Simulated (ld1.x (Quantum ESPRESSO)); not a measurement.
**La: generating and testing a PAW potential**

Do these settings give a usable potential? It is generated, then checked for transferability, scattering, ghosts and hardness.

Program: ld1.x (Quantum ESPRESSO) 7.5. Reference atom: PBE, scalar-relativistic, spherical and spin-unpolarised. All values are calculated.

**1. Starting point**

The settings as typed:

```json
{"element": "lanthanum (La, Z = 57)", "type": "PAW", "frozen core": "[Kr]", "valence charge": "21", "reference configuration": "4d10 4f0 5s2 5p6 5d1 6s2 6p0", "partial waves": "5s (bound): rcut 2.05, rcutus 2.25 bohr; 6s (bound): rcut 2.05, rcutus 2.25 bohr; 5p (bound): rcut 2.35, rcutus 3.05 bohr; 6p (bound, empty): rcut 2.35, rcutus 3.05 bohr; 4d (bound): rcut 1.10, rcutus 1.45 bohr; 5d (bound): rcut 1.10, rcutus 1.45 bohr; 4f (bound, empty): rcut 1.70, rcutus 2.05 bohr; 4f channel at 0.6 Ry: rcut 1.70, rcutus 2.05 bohr", "local potential": "all-electron potential smoothed inside 1.90 bohr (lloc = -2)", "core correction": "Bessel-smoothed model core inside 0.65 bohr", "augmentation charge": "BG, radius 1.10 bohr"}
```

The outer shells as boxes (Hund's rule for the drawing; the calculation is spin-unpolarised):

```
[Kr] core
4d [↑↓][↑↓][↑↓][↑↓][↑↓]
4f [  ][  ][  ][  ][  ][  ][  ]
5s [↑↓]
5p [↑↓][↑↓][↑↓]
5d [↑ ][  ][  ][  ][  ]
6s [↑↓]
6p [  ][  ][  ]
```

An earlier all-electron run gives the scale for the radii.

All-electron outer shells of the reference configuration (PBE, scalar-relativistic, ld1.x):

```tsv
shell	level (eV)	outermost node (bohr)	outermost maximum (bohr)
4s	-266.46	0.34	0.61
4p	-200.00	0.34	0.63
4d	-103.85	0.32	0.68
5s	-38.92	0.77	1.41
5p	-22.40	0.83	1.58
4f	-4.35	–	0.75
6s	-3.68	1.86	3.84
5d	-3.09	0.95	2.21
6p	-1.35	2.21	4.93
```

**2. The generation run**

The input, La.in:

```
 &input
   title='La', zed=57., rel=1, dft='PBE', iswitch=3,
   config='[Xe] 4f0 5d1 6s2 6p0',
   nld=4, rlderiv=3.30, eminld=-10.0, emaxld=5.0, deld=0.04
 /
 &inputp
   pseudotype=3, lpaw=.true., tm=.true., lloc=-2, rcloc=1.90,
   nlcc=.true., new_core_ps=.true., rcore=0.65,
   which_augfun='BG', rmatch_augfun=1.10,
   file_pseudopw='La.UPF', file_wfcaegen='ae.wfc', file_wfcncgen='nc.wfc', file_beta='beta', file_chi='chi', file_wfcusgen='us.wfc'
 /
8
5S  1  0   2.00   0.00  2.05  2.25  0.0
6S  2  0   2.00   0.00  2.05  2.25  0.0
5P  2  1   6.00   0.00  2.35  3.05  0.0
6P  3  1   0.00   0.00  2.35  3.05  0.0
4D  3  2  10.00   0.00  1.10  1.45  0.0
5D  4  2   1.00   0.00  1.10  1.45  0.0
4F  4  3   0.00   0.00  1.70  2.05  0.0
4F  4  3   0.00   0.60  1.70  2.05  0.0
 &test
   configts(1)='4d10 4f0 5s2 5p6 5d1 6s2 6p0'
 /
```

Started as:

```bash
$ ld1.x < La.in > La.out
```

Output in La.out (without the banner and most projector matrices):

```text
     Program LD1 v.7.5
     --------------------------- All-electron run ----------------------------

     La
     scalar relativistic calculation

     atomic number is 57.00
     dft =PBE   lsd =0 sic =0 latt =0  beta=0.20 tr2=1.0E-14
     Exchange-correlation= PBE
                           (   1   4   3   4   0   0   0)
     mesh =1253 r(mesh) = 100.17801 a.u. xmin = -7.00 dx = 0.01250
     1 Ry =  13.60569312 eV, c = 137.03599908

     n l     nl                  e(Ry)          e(Ha)          e(eV)
     1 0     1S 1( 2.00)     -2848.2624     -1424.1312    -38752.5841
     2 0     2S 1( 2.00)      -453.4136      -226.7068     -6169.0067
     2 1     2P 1( 6.00)      -406.3601      -203.1801     -5528.8112
     3 0     3S 1( 2.00)       -96.9800       -48.4900     -1319.4804
     3 1     3P 1( 6.00)       -81.9569       -40.9784     -1115.0800
     4 0     4S 1( 2.00)       -19.5843        -9.7922      -266.4581
     4 1     4P 1( 6.00)       -14.6996        -7.3498      -199.9978
     3 2     3D 1(10.00)       -60.3798       -30.1899      -821.5086
     5 0     5S 1( 2.00)        -2.8608        -1.4304       -38.9238
     5 1     5P 1( 6.00)        -1.6464        -0.8232       -22.4001
     4 2     4D 1(10.00)        -7.6327        -3.8164      -103.8486
     4 3     4F 1( 0.00)        -0.3194        -0.1597        -4.3451
     5 2     5D 1( 1.00)        -0.2271        -0.1136        -3.0902
     6 0     6S 1( 2.00)        -0.2704        -0.1352        -3.6794
     6 1     6P 1( 0.00)        -0.0994        -0.0497        -1.3518

     final scf error:  7.1E-15 reached in  24 iterations

     Etot =  -16986.577802 Ry,   -8493.288901 Ha, -231114.164786 eV

     Ekin =   17968.644727 Ry,    8984.322364 Ha,  244475.865997 eV
     Encl =  -41108.807198 Ry,  -20554.403599 Ha, -559313.815392 eV
     Eh   =    6559.768131 Ry,    3279.884065 Ha,   89250.192146 eV
     Exc  =    -406.183462 Ry,    -203.091731 Ha,   -5526.407536 eV

     normalization and overlap integrals

     s(1S/1S) =  1.000000  <r> =   0.0251  <r2> =    0.0009  r(max) =   0.0161
     s(2S/2S) =  1.000000  <r> =   0.1074  <r2> =    0.0136  r(max) =   0.0914
     s(2P/2P) =  1.000000  <r> =   0.0942  <r2> =    0.0108  r(max) =   0.0729
     s(3S/3S) =  1.000000  <r> =   0.2852  <r2> =    0.0929  r(max) =   0.2610
     s(3P/3P) =  1.000000  <r> =   0.2832  <r2> =    0.0930  r(max) =   0.2546
     s(4S/4S) =  1.000000  <r> =   0.6542  <r2> =    0.4827  r(max) =   0.6108
     s(4P/4P) =  1.000000  <r> =   0.6931  <r2> =    0.5459  r(max) =   0.6341
     s(3D/3D) =  1.000000  <r> =   0.2600  <r2> =    0.0797  r(max) =   0.2111
     s(5S/5S) =  1.000000  <r> =   1.5570  <r2> =    2.7222  r(max) =   1.4112
     s(5P/5P) =  1.000000  <r> =   1.8039  <r2> =    3.6867  r(max) =   1.5792
     s(4D/4D) =  1.000000  <r> =   0.7675  <r2> =    0.6831  r(max) =   0.6750
     s(4F/4F) =  1.000000  <r> =   1.1808  <r2> =    1.8762  r(max) =   0.7460
     s(5D/5D) =  1.000000  <r> =   3.0007  <r2> =   10.8668  r(max) =   2.2132
     s(6S/6S) =  1.000000  <r> =   4.4227  <r2> =   22.1303  r(max) =   3.8361
     s(6P/6P) =  1.000000  <r> =   5.9851  <r2> =   41.0268  r(max) =   4.9256

     ------------------------ End of All-electron run ------------------------

     --------------------- Generating PAW atomic setup --------------------

      Generating local potential from pseudized AE potential:
      Matching radius rcloc =   1.9000
      Enforcing V''(0)=0 (lloc=-2)

      Local pseudo, rcloc= 1.881 Estimated cut-off energy=     8.80 Ry

      Computing core charge for nlcc:

       r > 0.65 : true rho core
      Core charge pseudized with two Bessel functions
      Integrated core pseudo-charge :  11.53
      Wfc-us  5S rcutus= 2.241  Estimated cut-off energy=    10.71 Ry
      Wfc-us  6S rcutus= 2.241  Estimated cut-off energy=    20.74 Ry
      Wfc-us  5P rcutus= 3.025  Estimated cut-off energy=     9.47 Ry
      Wfc-us  6P rcutus= 3.025  Estimated cut-off energy=    17.65 Ry
      Wfc-us  4D rcutus= 1.465  Estimated cut-off energy=    58.12 Ry
      Wfc-us  5D rcutus= 1.465  Estimated cut-off energy=    47.61 Ry
      Wfc-us  4F rcutus= 2.028  Estimated cut-off energy=    38.84 Ry
      Wfc-us  4F rcutus= 2.028  Estimated cut-off energy=    65.06 Ry

     Required augmentation: BG   radius:    1.100000
     Message from routine us2paw:
     WARNING: using Bloechl style augmentation functions is not a good idea, as analytical overlap are not implemented in pwscf: use BESSEL or GAUSS instead.
     Message from routine us2paw:
     WARNING: using Bloechl style augmentation functions is not a good idea, as analytical overlap are not implemented in pwscf: use BESSEL or GAUSS instead.
     Message from routine us2paw:
     WARNING: using Bloechl style augmentation functions is not a good idea, as analytical overlap are not implemented in pwscf: use BESSEL or GAUSS instead.
     Message from routine us2paw:
     WARNING: using Bloechl style augmentation functions is not a good idea, as analytical overlap are not implemented in pwscf: use BESSEL or GAUSS instead.
     [... 1 repeated line left out ...]
     WARNING: using Bloechl style augmentation functions is not a good idea, as analytical overlap are not implemented in pwscf: use BESSEL or GAUSS instead.
     [... 1 repeated line left out ...]
     WARNING: using Bloechl style augmentation functions is not a good idea, as analytical overlap are not implemented in pwscf: use BESSEL or GAUSS instead.
     [... 1 repeated line left out ...]
     WARNING: using Bloechl style augmentation functions is not a good idea, as analytical overlap are not implemented in pwscf: use BESSEL or GAUSS instead.
     [... 1 repeated line left out ...]
     WARNING: using Bloechl style augmentation functions is not a good idea, as analytical overlap are not implemented in pwscf: use BESSEL or GAUSS instead.
     [... 1 repeated line left out ...]
     WARNING: using Bloechl style augmentation functions is not a good idea, as analytical overlap are not implemented in pwscf: use BESSEL or GAUSS instead.
     [... 1 repeated line left out ...]
     WARNING: using Bloechl style augmentation functions is not a good idea, as analytical overlap are not implemented in pwscf: use BESSEL or GAUSS instead.
     [... 1 repeated line left out ...]
     WARNING: using Bloechl style augmentation functions is not a good idea, as analytical overlap are not implemented in pwscf: use BESSEL or GAUSS instead.
     [... 1 repeated line left out ...]
     WARNING: using Bloechl style augmentation functions is not a good idea, as analytical overlap are not implemented in pwscf: use BESSEL or GAUSS instead.
     [... 1 repeated line left out ...]
     WARNING: using Bloechl style augmentation functions is not a good idea, as analytical overlap are not implemented in pwscf: use BESSEL or GAUSS instead.
     [... 1 repeated line left out ...]
     WARNING: using Bloechl style augmentation functions is not a good idea, as analytical overlap are not implemented in pwscf: use BESSEL or GAUSS instead.
     [... 1 repeated line left out ...]
     WARNING: using Bloechl style augmentation functions is not a good idea, as analytical overlap are not implemented in pwscf: use BESSEL or GAUSS instead.
     [... 1 repeated line left out ...]
     WARNING: using Bloechl style augmentation functions is not a good idea, as analytical overlap are not implemented in pwscf: use BESSEL or GAUSS instead.
     [... 1 repeated line left out ...]
     WARNING: using Bloechl style augmentation functions is not a good idea, as analytical overlap are not implemented in pwscf: use BESSEL or GAUSS instead.
     [... 1 repeated line left out ...]
     WARNING: using Bloechl style augmentation functions is not a good idea, as analytical overlap are not implemented in pwscf: use BESSEL or GAUSS instead.
     [... 1 repeated line left out ...]
     WARNING: using Bloechl style augmentation functions is not a good idea, as analytical overlap are not implemented in pwscf: use BESSEL or GAUSS instead.
     [... 1 repeated line left out ...]
     WARNING: using Bloechl style augmentation functions is not a good idea, as analytical overlap are not implemented in pwscf: use BESSEL or GAUSS instead.
     [... 1 repeated line left out ...]
     WARNING: using Bloechl style augmentation functions is not a good idea, as analytical overlap are not implemented in pwscf: use BESSEL or GAUSS instead.
     [... 1 repeated line left out ...]
     WARNING: using Bloechl style augmentation functions is not a good idea, as analytical overlap are not implemented in pwscf: use BESSEL or GAUSS instead.
     [... 1 repeated line left out ...]
     WARNING: using Bloechl style augmentation functions is not a good idea, as analytical overlap are not implemented in pwscf: use BESSEL or GAUSS instead.
     [... 1 repeated line left out ...]
     WARNING: using Bloechl style augmentation functions is not a good idea, as analytical overlap are not implemented in pwscf: use BESSEL or GAUSS instead.
     [... 1 repeated line left out ...]
     WARNING: using Bloechl style augmentation functions is not a good idea, as analytical overlap are not implemented in pwscf: use BESSEL or GAUSS instead.
     [... 1 repeated line left out ...]
     WARNING: using Bloechl style augmentation functions is not a good idea, as analytical overlap are not implemented in pwscf: use BESSEL or GAUSS instead.
     [... 1 repeated line left out ...]
     WARNING: using Bloechl style augmentation functions is not a good idea, as analytical overlap are not implemented in pwscf: use BESSEL or GAUSS instead.
     [... 1 repeated line left out ...]
     WARNING: using Bloechl style augmentation functions is not a good idea, as analytical overlap are not implemented in pwscf: use BESSEL or GAUSS instead.
     Gaussians generated with zeta:    26.733600

     Estimated PAW energy = -735.030303 Ryd

     The PAW screened D coefficients
     5.88138     2.00861     0.00000     0.00000     0.00000     0.00000
     0.00000     0.00000
     2.00861     0.69145     0.00000     0.00000     0.00000     0.00000
     0.00000     0.00000
     0.00000     0.00000     0.10857     0.78265     0.00000     0.00000
     0.00000     0.00000
     0.00000     0.00000     0.78265     0.44868     0.00000     0.00000
     0.00000     0.00000
     0.00000     0.00000     0.00000     0.00000    -9.51088    -0.58941
     0.00000     0.00000
     0.00000     0.00000     0.00000     0.00000    -0.58941     0.06443
     0.00000     0.00000
     0.00000     0.00000     0.00000     0.00000     0.00000     0.00000
    -1.20232    -1.14763
     0.00000     0.00000     0.00000     0.00000     0.00000     0.00000
    -1.14763    -2.95073

     The PAW descreened D coefficients (US)
   -23.91642    -8.44982     0.00000     0.00000     0.00000     0.00000
     0.00000     0.00000
    -8.44982    -3.13727     0.00000     0.00000     0.00000     0.00000
     0.00000     0.00000
     0.00000     0.00000     8.28863    -7.46144     0.00000     0.00000
     0.00000     0.00000
     0.00000     0.00000    -7.46144    -7.78570     0.00000     0.00000
     0.00000     0.00000
     0.00000     0.00000     0.00000     0.00000    11.91609     4.70250
     0.00000     0.00000
     0.00000     0.00000     0.00000     0.00000     4.70250     0.88741
     0.00000     0.00000
     0.00000     0.00000     0.00000     0.00000     0.00000     0.00000
    21.59708     6.65108
     0.00000     0.00000     0.00000     0.00000     0.00000     0.00000
     6.65108    -4.88166

     ------------------- End of pseudopotential generation -------------------

     [... the all-electron block is printed once more ...]


     Computing logarithmic derivative in   3.28123
     Computing logarithmic derivative in   3.28123
     Computing the partial wave expansion
     R is outside the sphere for l=    0 j= 0.00
     R is outside the sphere for l=    0 j= 0.00
     R is outside the sphere for l=    1 j= 0.00
     R is outside the sphere for l=    1 j= 0.00
     R is outside the sphere for l=    2 j= 0.00
     R is outside the sphere for l=    2 j= 0.00
     R is outside the sphere for l=    3 j= 0.00
     R is outside the sphere for l=    3 j= 0.00

     ---------------------- Testing the pseudopotential ----------------------

     La
     scalar relativistic calculation

     atomic number is 57.00   valence charge is 21.00
     dft = SLA  PW   PBX  PBC   lsd =0 sic =0 latt =0  beta=0.20 tr2=1.0E-14
     mesh =1253 r(mesh) = 100.17801 xmin = -7.00 dx = 0.01250

     n l     nl             e AE (Ry)        e PS (Ry)    De AE-PS (Ry)
     3 2     4D   1(10.00)       -7.63273       -7.63261       -0.00012
     4 3     4F   1( 0.00)       -0.31936       -0.31927       -0.00009
     1 0     5S   1( 2.00)       -2.86085       -2.86081       -0.00003
     2 1     5P   1( 6.00)       -1.64638       -1.64634       -0.00004
     4 2     5D   1( 1.00)       -0.22713       -0.22710       -0.00002
     2 0     6S   1( 2.00)       -0.27043       -0.27042       -0.00000
     3 1     6P   1( 0.00)       -0.09935       -0.09935        0.00000

     eps = 7.5E-15  iter = 14

     Etot =  -16986.577802 Ry,   -8493.288901 Ha, -231114.164786 eV
     Etotps =  -735.030288 Ry,    -367.515144 Ha,  -10000.596529 eV

     Ekin =     585.460011 Ry,     292.730005 Ha,    7965.589243 eV
     Encl =   -1202.926815 Ry,    -601.463407 Ha,  -16366.653092 eV
     Ehrt =     288.620218 Ry,     144.310109 Ha,    3926.878113 eV
     Ecxc =    -406.183701 Ry,    -203.091851 Ha,   -5526.410792 eV
     (Ecc =     -29.347700 Ry,     -14.673850 Ha,    -399.295801 eV)

     ---------------------- End of pseudopotential test ----------------------
```

It took 2.1 s on 1 thread of Neoverse-V1, shared host. This counts the later configuration tests of the new file too.

Partial waves on a coarse radial grid (AE all-electron, PS pseudo):

```csv
r (bohr),6s AE,6s PS,5d AE,5d PS
0.152,-0.0596,-0.1206,0.1755,-0.0005
0.305,-0.0236,-0.2312,0.0008,-0.0033
0.458,0.1495,-0.3216,-0.2238,-0.0059
0.610,0.1257,-0.3845,-0.2726,0.0002
0.762,-0.0099,-0.4170,-0.1851,0.0267
0.915,-0.1466,-0.4187,-0.0365,0.0830
1.068,-0.2328,-0.3918,0.1217,0.1694
1.220,-0.2600,-0.3416,0.2637,0.2747
1.372,-0.2387,-0.2736,0.3810,0.3816
1.525,-0.1826,-0.1933,0.4721,0.4721
1.678,-0.1054,-0.1064,0.5376,0.5376
1.830,-0.0191,-0.0179,0.5808,0.5808
1.982,0.0688,0.0695,0.6060,0.6060
2.135,0.1534,0.1535,0.6172,0.6172
2.288,0.2309,0.2309,0.6174,0.6174
2.440,0.2991,0.2991,0.6096,0.6096
2.592,0.3579,0.3579,0.5962,0.5962
2.745,0.4077,0.4077,0.5786,0.5786
2.898,0.4485,0.4485,0.5585,0.5585
3.050,0.4808,0.4808,0.5368,0.5368
3.202,0.5056,0.5056,0.5144,0.5144
3.355,0.5240,0.5240,0.4915,0.4915
3.508,0.5363,0.5363,0.4685,0.4685
3.660,0.5433,0.5433,0.4459,0.4459
3.812,0.5456,0.5456,0.4237,0.4237
3.965,0.5439,0.5439,0.4019,0.4019
```

(Part 1 of 2 ends here.)
